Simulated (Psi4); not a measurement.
# DSD-PBEP86/def2-SVPD (density fitting for correlation) run of CHBrClF (bromochlorofluoromethane)

Aim: the vertical singlet–triplet gap of CHBrClF (bromochlorofluoromethane) at DSD-PBEP86/def2-SVPD (density fitting for correlation), from 2 runs. The job is set up through an ASE script.

Program for the calculation: Psi4 1.11.

## Step 1: Starting point

CHBrClF: 5 atoms, total charge 0, spin state singlet. As SMILES, `FC(Cl)Br`. The shape is that of a PBE0-D4/def2-TZVP optimisation.

Bond lengths: F1–C2 1.339 Å, C2–Cl3 1.753 Å, C2–Br4 1.934 Å, C2–H5 1.087 Å. Angles: F1–C2–Cl3 109.8°, F1–C2–Br4 109.3°, Cl3–C2–Br4 111.8°, F1–C2–H5 109.9°, Cl3–C2–H5 108.8°, Br4–C2–H5 107.2°.

## Step 2: The energy at DSD-PBEP86/def2-SVPD (density fitting for correlation)

The input, chbrclf.xyz:

```xyz
5
CHBrClF
F     -0.468900     0.166900     1.292700
C      0.049600     0.103800     0.059700
Cl     1.396100    -1.018300     0.038800
Br    -1.333700    -0.411000    -1.190000
H      0.406800     1.084900    -0.242500
```

The input, run_ase.py:

```python
import numpy as np
from ase.calculators.psi4 import Psi4
from ase.io import read

mol = read('chbrclf.xyz')
calc = Psi4(atoms=mol, method='dsd-pbep86', basis='def2-SVPD', memory='1600MB', num_threads=1, charge=0, multiplicity=1, label='psi4-calc')
calc.psi4.set_options({'puream': True, 'e_convergence': 1e-09, 'd_convergence': 1e-08, 'scf_type': 'pk', 'dft_radial_points': 99, 'dft_spherical_points': 590, 'num_frozen_docc': 16})
mol.calc = calc

print(f'energy: {mol.get_potential_energy():.6f} eV')
```

Run with:

```bash
$ python run_ase.py
```

psi4-calc.dat, cut to the lines that bear on the results:

```text
[...]
  Running in c1 symmetry.
[...]
  Nuclear repulsion =  323.077509493683522
[...]
  Multiplicity = 1
[...]
  Nalpha       = 34
  Nbeta        = 34
[...]
    Number of basis functions: 119
[...]
   @RKS iter   1: -3170.26521926349687   -1.48092e+00   1.01529e-02 DIIS/ADIIS
[...]
   @RKS iter  12: -3170.53041816645418   -6.36646e-12   3.50087e-09 DIIS
[...]
    Orbital Energies [Eh]
    ---------------------
    Doubly Occupied:
       1A   -487.498285     2A   -103.687976     3A    -64.240579
       4A    -57.765744     5A    -57.763253     6A    -57.763221
       7A    -25.790847     8A    -11.087106     9A    -10.221580
      10A     -9.472006    11A     -7.794644    12A     -7.788494
      13A     -7.788359    14A     -7.162268    15A     -7.151217
      16A     -7.151094    17A     -3.032726    18A     -3.028556
      19A     -3.028458    20A     -3.017793    21A     -3.017792
      22A     -1.523039    23A     -1.093239    24A     -0.981977
      25A     -0.836167    26A     -0.718810    27A     -0.675376
      28A     -0.663284    29A     -0.545971    30A     -0.513183
      31A     -0.453168    32A     -0.430808    33A     -0.402770
      34A     -0.394696
[...]
  @RKS Final Energy: -3170.53041816645418
   => Energetics <=
    Nuclear Repulsion Energy =            323.0775094936835217
    One-Electron Energy =               -5051.1845376007122468
    Two-Electron Energy =                1596.0457436116118970
    DFT Exchange-Correlation Energy =     -38.4691336710369711
    Empirical Dispersion Energy =           0.0000000000000000
    VV10 Nonlocal Energy =                  0.0000000000000000
    Total Energy =                      -3170.5304181664537282
[...]
 Multipole Moments:
 ------------------------------------------------------------------------------------
     Multipole            Electronic (a.u.)      Nuclear  (a.u.)        Total (a.u.)
 ------------------------------------------------------------------------------------
 L = 1.  Multiply by 2.5417464519 to convert [e a0] to [Debye]
 Dipole X            :         -6.4660141            6.6619543            0.1959402
 Dipole Y            :         -0.8347973            1.2483283            0.4135310
 Dipole Z            :         -4.4601485            4.2187733           -0.2413753
 Magnitude           :                                                    0.5173611
[...]
```

Standard output:

```text
energy: -86284.746670 eV
```

Run time: 16 s. Hardware: 1 thread of Intel Xeon Platinum 8488C (Sapphire Rapids), shared host; peak memory 0.77 GiB.

## Step 3: The triplet, same level

The input, chbrclf_ase.py:

```python
import numpy as np
from ase.calculators.psi4 import Psi4
from ase import Atoms

a = Atoms(['F', 'C', 'Cl', 'Br', 'H'], positions=[
    [-0.468900, 0.166900, 1.292700],
    [0.049600, 0.103800, 0.059700],
    [1.396100, -1.018300, 0.038800],
    [-1.333700, -0.411000, -1.190000],
    [0.406800, 1.084900, -0.242500],
])
calc = Psi4(atoms=a, method='dsd-pbep86', basis='def2-SVPD', memory='1600MB', num_threads=1, charge=0, multiplicity=3, label='calc', reference='uks')
calc.psi4.set_options({'puream': True, 'e_convergence': 1e-09, 'd_convergence': 1e-08, 'scf_type': 'pk', 'dft_radial_points': 99, 'dft_spherical_points': 590, 'num_frozen_docc': 16, 'maxiter': 200})
a.calc = calc

print(f'energy: {a.get_potential_energy():.6f} eV')
```

Run with:

```bash
$ python chbrclf_ase.py
```

calc.dat, cut to the lines that bear on the results:

```text
[...]
  Running in c1 symmetry.
[...]
  Nuclear repulsion =  323.077509493683522
[...]
  Multiplicity = 3
[...]
  Nalpha       = 35
  Nbeta        = 33
[...]
    Number of basis functions: 119
[...]
   @UKS iter   1: -3169.97522132188169   -1.19092e+00   1.03482e-02 ADIIS/DIIS
[...]
   @UKS iter  42: -3170.33109193619566    2.35559e-10   7.64710e-09 DIIS
[...]
   @S^2 Observed:                2.011799048E+00
[...]
    Orbital Energies [Eh]
    ---------------------
    Alpha Occupied:
       1A   -487.561087     2A   -103.661831     3A    -64.301280
       4A    -57.829839     5A    -57.824875     6A    -57.822318
       7A    -25.773801     8A    -11.003425     9A    -10.195318
      10A     -9.536587    11A     -7.768091    12A     -7.762830
      13A     -7.762428    14A     -7.233394    15A     -7.216646
      16A     -7.209418    17A     -3.099169    18A     -3.095088
      19A     -3.089611    20A     -3.079210    21A     -3.078246
      22A     -1.505594    23A     -1.094820    24A     -1.029326
      25A     -0.838134    26A     -0.702322    27A     -0.682013
      28A     -0.656297    29A     -0.545628    30A     -0.529192
      31A     -0.513228    32A     -0.455936    33A     -0.422645
      34A     -0.416728    35A     -0.204880
[...]
  @UKS Final Energy: -3170.33109193619566
   => Energetics <=
    Nuclear Repulsion Energy =            323.0775094936835217
    One-Electron Energy =               -5049.9252315348448974
    Two-Electron Energy =                1594.9982950323271780
    DFT Exchange-Correlation Energy =     -38.4816649273612299
    Empirical Dispersion Energy =           0.0000000000000000
    VV10 Nonlocal Energy =                  0.0000000000000000
    Total Energy =                      -3170.3310919361952074
[...]
 Multipole Moments:
 ------------------------------------------------------------------------------------
     Multipole            Electronic (a.u.)      Nuclear  (a.u.)        Total (a.u.)
 ------------------------------------------------------------------------------------
 L = 1.  Multiply by 2.5417464519 to convert [e a0] to [Debye]
 Dipole X            :         -6.9293229            6.6619543           -0.2673686
 Dipole Y            :         -0.8052316            1.2483283            0.4430968
 Dipole Z            :         -4.7104495            4.2187733           -0.4916762
 Magnitude           :                                                    0.7138390
[...]
```

The script printed:

```text
energy: -86278.993042 eV
```

Wall time 63 s (1 thread of Intel Xeon Platinum 8488C (Sapphire Rapids), shared host); peak memory 0.77 GiB.

## Step 4: Outcome

Level: DSD-PBEP86/def2-SVPD (density fitting for correlation), 16 core orbitals frozen.

| quantity | value |
| --- | --- |
| singlet: total energy | -3170.90598 Eh |
| singlet: HOMO energy (SCF part's orbitals) | -10.74 eV |
| singlet: LUMO energy (SCF part's orbitals) | 0.87 eV |
| singlet: HOMO–LUMO gap (SCF part's orbitals) | 11.61 eV |
| triplet: total energy | -3170.69454 Eh |
| triplet: HOMO energy (SCF part's orbitals) (highest over α and β) | -5.58 eV |
| triplet: LUMO energy (SCF part's orbitals) (lowest over α and β) | -4.19 eV |
| triplet: ⟨S²⟩ | 2.012 |
| vertical energy of the triplet above the singlet | 5.754 eV |

At this shape the triplet lies 5.75 eV (133 kcal/mol) above the singlet.
